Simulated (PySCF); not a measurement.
# FeH₁₀O₆ (+2): ligand-field states, spin distribution, part 3 of 3

PySCF 2.14.0. Atoms count from 0. The steps go on from the part before.

### 9 Ligand-field states: state-averaged CASSCF (avg hs) in water

The job: settings as JSON, then the geometry in Å.

```
{"job": {"kind": "lf", "basis": {"metal": "x2c-TZVPall", "ligand": "x2c-SVPall"}, "nevpt": true, "solvent": "water", "avg": "hs"}, "charge": 2, "metal": "Fe", "open_shell": "d4"}
Fe     0.000000     0.000000     0.000000
O      0.004591     0.012633     1.578684
O      0.005323     0.056140    -2.025258
H      0.783940    -0.254178    -2.513978
H     -0.783796    -0.232180    -2.510756
O      2.052062    -0.036722    -0.258083
H      2.513068     0.793748    -0.053689
H      2.516196    -0.721479     0.251074
O     -2.047901    -0.026941    -0.258129
H     -2.490670     0.804884    -0.021513
H     -2.510080    -0.719924     0.241445
O     -0.056762     2.004820    -0.148246
H      0.224178     2.585909     0.576002
H      0.196050     2.420982    -0.988015
O     -0.047461    -2.014172    -0.108968
H      0.202440    -2.559576     0.653482
H      0.224195    -2.487385    -0.911486
```

Level: state-averaged CASSCF of the metal d shell, SC-NEVPT2 on the averaged canonical orbitals, state-interaction spin-orbit coupling.

Standard output:

```text
basis functions 182, electrons 82, active (4e, 5o)
stage 1: DIIS on the effective Fock matrix, level shift 0.30
cycle   1  E = -1723.9951190768  dE = -1.724e+03  max|g| = 1.006e+00
cycle   2  E = -1724.5081488438  dE = -5.130e-01  max|g| = 1.054e+00
cycle   3  E = -1724.8408983783  dE = -3.327e-01  max|g| = 7.972e-01
cycle   4  E = -1724.7707429017  dE =  7.016e-02  max|g| = 8.979e-01
cycle   5  E = -1724.2964172878  dE =  4.743e-01  max|g| = 1.194e+00
cycle   6  E = -1724.0220007387  dE =  2.744e-01  max|g| = 1.502e+00
cycle   7  E = -1723.5740423773  dE =  4.480e-01  max|g| = 1.748e+00
cycle   8  E = -1723.4240190228  dE =  1.500e-01  max|g| = 1.842e+00
cycle   9  E = -1723.5480131512  dE = -1.240e-01  max|g| = 1.804e+00
cycle  10  E = -1723.9811282642  dE = -4.331e-01  max|g| = 1.312e+00
cycle  11  E = -1724.3054788459  dE = -3.244e-01  max|g| = 1.189e+00
...
cycle  67  E = -1725.9134399931  dE = -2.027e-07  max|g| = 1.849e-04
cycle  69  E = -1725.9134400573  dE = -6.419e-08  max|g| = 9.739e-05
cycle  70  E = -1725.9134400972  dE = -3.995e-08  max|g| = 7.720e-05
cycle  71  E = -1725.9134401093  dE = -1.204e-08  max|g| = 7.475e-05
cycle  72  E = -1725.9134401258  dE = -1.651e-08  max|g| = 6.952e-05
cycle  73  E = -1725.9134401803  dE = -5.456e-08  max|g| = 4.587e-05
cycle  74  E = -1725.9134401927  dE = -1.239e-08  max|g| = 4.022e-05
cycle  75  E = -1725.9134402033  dE = -1.058e-08  max|g| = 1.862e-05
cycle  76  E = -1725.9134402048  dE = -1.528e-09  max|g| = 1.304e-05
cycle  77  E = -1725.9134402055  dE = -7.028e-10  max|g| = 1.017e-05
cycle  78  E = -1725.9134402060  dE = -4.211e-10  max|g| = 8.807e-06
converged average energy = -1725.9134402060

 mult deg   label        CASSCF/cm-1   NEVPT2/cm-1
   1   1   1Eg                 0.0           0.0
   3   1   3T1g          -118813.0       37793.6
   3   1   3T2g           -85834.0       42945.0
   1   1   1T1g          -109647.0       49569.4
   1   1   1Eg            -57541.8       61542.8
   3   1   3Eg            -75231.8       64551.9
   1   1   1Eg           -117614.1       71257.1
   1   1   1Eg            -96996.7       76059.0
   1   1   1T2g          -101080.7       78888.0
   1   1   1T2g           -69685.1       79720.1
   3   1   3T1g          -117011.0       84474.4
   1   1   1Eg            -68695.8       87607.2
   1   1   1T2g           -90379.8       93825.3
   3   1   3T2g          -105275.0      102373.0
   1   1   1T1g           -42165.5      121967.9
   3   1   3T1g           -53268.8      140426.2
   5   1   5T2g          -188008.9      153300.2
   1   1   1Eg           -170923.0      154073.9
   3   1   3T2g          -174140.9      157525.9
   5   1   5Eg           -237298.7      164417.5
   3   1   3T1g          -169056.5      165120.3
   1   1   1T2g          -165041.8      165365.0
   3   1   3Eg           -231965.7      166967.7
   3   1   3T2g          -163551.9      170291.5
   3   1   3T1g          -226466.5      170945.8
   1   1   1T2g          -145399.7      172241.9
   3   1   3T1g          -164932.5      172367.6
   1   1   1T2g          -223294.4      173123.7
   1   1   1Eg           -154311.5      176395.8
   3   1   3T1g          -164055.5      177545.3
   1   1   1T2g          -161265.3      178646.2
   3   1   3T1g          -218470.1      180416.2
   3   1   3Eg           -219882.4      180683.9
   1   1   1T2g          -216224.8      181288.0
   3   1   3A2g          -142429.6      181895.9
   1   1   1A2g          -216855.7      182370.4
   3   1   3Eg           -159471.7      182480.2
   3   1   3T1g          -216249.1      182754.0
   1   1   1T1g          -213329.1      183879.9
   1   1   1Eg           -212090.7      184056.1
   3   1   3Eg           -213821.1      184425.4
   1   1   1T1g          -141169.4      184833.5
   3   1   3T2g          -165426.7      185076.0
   1   1   1T2g          -154408.9      185800.1
   5   1   5Eg           -216089.0      186188.5
   5   1   5T2g          -215531.9      187731.6
   1   1   1Eg           -147035.8      188036.5
   3   1   3T1g          -162902.0      189254.5
   3   1   3T1g          -210290.6      190219.1
   3   1   3Eg           -209791.2      190299.6
   3   1   3T2g          -156570.0      190813.4
   3   1   3T1g          -146084.6      192377.0
   3   1   3T1g          -148923.8      192693.7
   3   1   3T2g          -206203.9      194373.3
   3   1   3T1g          -154796.7      194410.2
   1   1   1T2g          -203363.6      195340.6
   1   1   1A1g          -128609.7      195429.5
   3   1   3T1g          -205712.3      195443.5
   3   1   3T2g          -203770.3      196202.8
   1   1   1T1g          -201227.2      196642.1

spin-orbit levels / cm-1
      0.00  x1  1Eg 1.00
  37774.66  x1  3T1g 1.00
  37792.49  x1  3T1g 1.00
  37792.54  x1  3T1g 1.00
  42934.50  x1  3T2g 1.00
  42935.56  x1  3T2g 1.00
  42936.03  x1  3T2g 1.00
  49568.07  x1  1T1g 1.00
  61553.45  x1  1Eg 1.00
  64539.94  x1  3Eg 1.00
  64557.89  x1  3Eg 1.00
  64558.84  x1  3Eg 1.00
  71261.34  x1  1Eg 1.00
  76067.08  x1  1Eg 1.00
  78886.35  x1  1T2g 1.00
  79698.45  x1  1T2g 0.99
  84442.45  x1  3T1g 0.99
  84460.32  x1  3T1g 1.00
  84495.72  x1  3T1g 0.99
  87630.90  x1  1Eg 0.99
  93851.83  x1  1T2g 1.00
 102386.67  x1  3T2g 1.00
 102389.63  x1  3T2g 1.00
 102401.69  x1  3T2g 1.00
 121971.63  x1  1T1g 1.00
 140429.09  x1  3T1g 1.00
 140429.22  x1  3T1g 1.00
 140435.09  x1  3T1g 1.00
 153248.42  x1  5T2g 0.99
 153249.08  x1  5T2g 0.99
```

It took 42 s on 1 thread of Intel Xeon, shared host; peak memory 0.88 GiB.

Warnings kept with the result: an active orbital is not mainly the metal shell.

An active orbital is only 15 % metal, under the run's own bar for a metal shell, so levels, ζ, ground spin and magnetism of this run may not be those of the metal's shell and are not read here.

### 10 The runs side by side

From the NEVPT2 states (cm⁻¹; the spread is that of the fitted one-electron ligand-field levels):

| step | setting | ground state | next state | orbital spread | Racah B | ζ | μ(eff), 300 K |
| --- | --- | --- | --- | --- | --- | --- | --- |
| 3 | as given | 3H | 5D at 225 | 34017 | 857 | 389 | 3.75 |
| 8 | basis x2c-TZVPall | 5D | 3H at 528 | 38282 | 735 | 390 | 4.73 |

### 11 Outcome

The summary covers parts 1 to 3.

| quantity | value |
| --- | --- |
| point group | C1 |
| rotational constants (main isotopes) | 1.83, 1.80, 1.59 GHz |
| spin-orbit constant ζ (step 3, state-averaged CASSCF in water) | 389 cm⁻¹ |
| ground multiplicity, μ(eff) at 300 K (step 3, 6 donors at 1.58 to 2.07 Å) | 3, 3.75 μB |
| ground multiplicity, μ(eff) at 300 K (step 8, 6 donors at 1.58 to 2.07 Å) | 5, 4.73 μB |
| runs | 1 failed, 0 ended on unsound input |

**Reading.** The optimisation took 43 steps and gained 0.894 eV; among the close pairs (by a distance rule), Fe0–O1 changed most, from 1.734 to 1.579 Å. In step 3 the ground spin is not settled: NEVPT2 puts multiplicity 3 lowest, 225 cm⁻¹ below multiplicity 5, and CASSCF favours 5. In step 3, χT goes from 0.26 at 2 K to 1.76 cm³ K/mol at 300 K, as higher levels fill or mix in. In step 8 the ground spin is not settled: NEVPT2 puts multiplicity 5 lowest, 528 cm⁻¹ below multiplicity 3, within the method's error. Step 9 is set aside: its active space failed the test for the metal's shell. The spread of the ligand-field levels runs from 34017 cm⁻¹ (as given) to 38282 cm⁻¹ (basis x2c-TZVPall); μ(eff) at 300 K: 3.75 to 4.73 μB; the ground multiplicity changes (3, 5). The bonding is strongly covalent, and an active space of the metal's shell alone is small for it, so these values are rough.
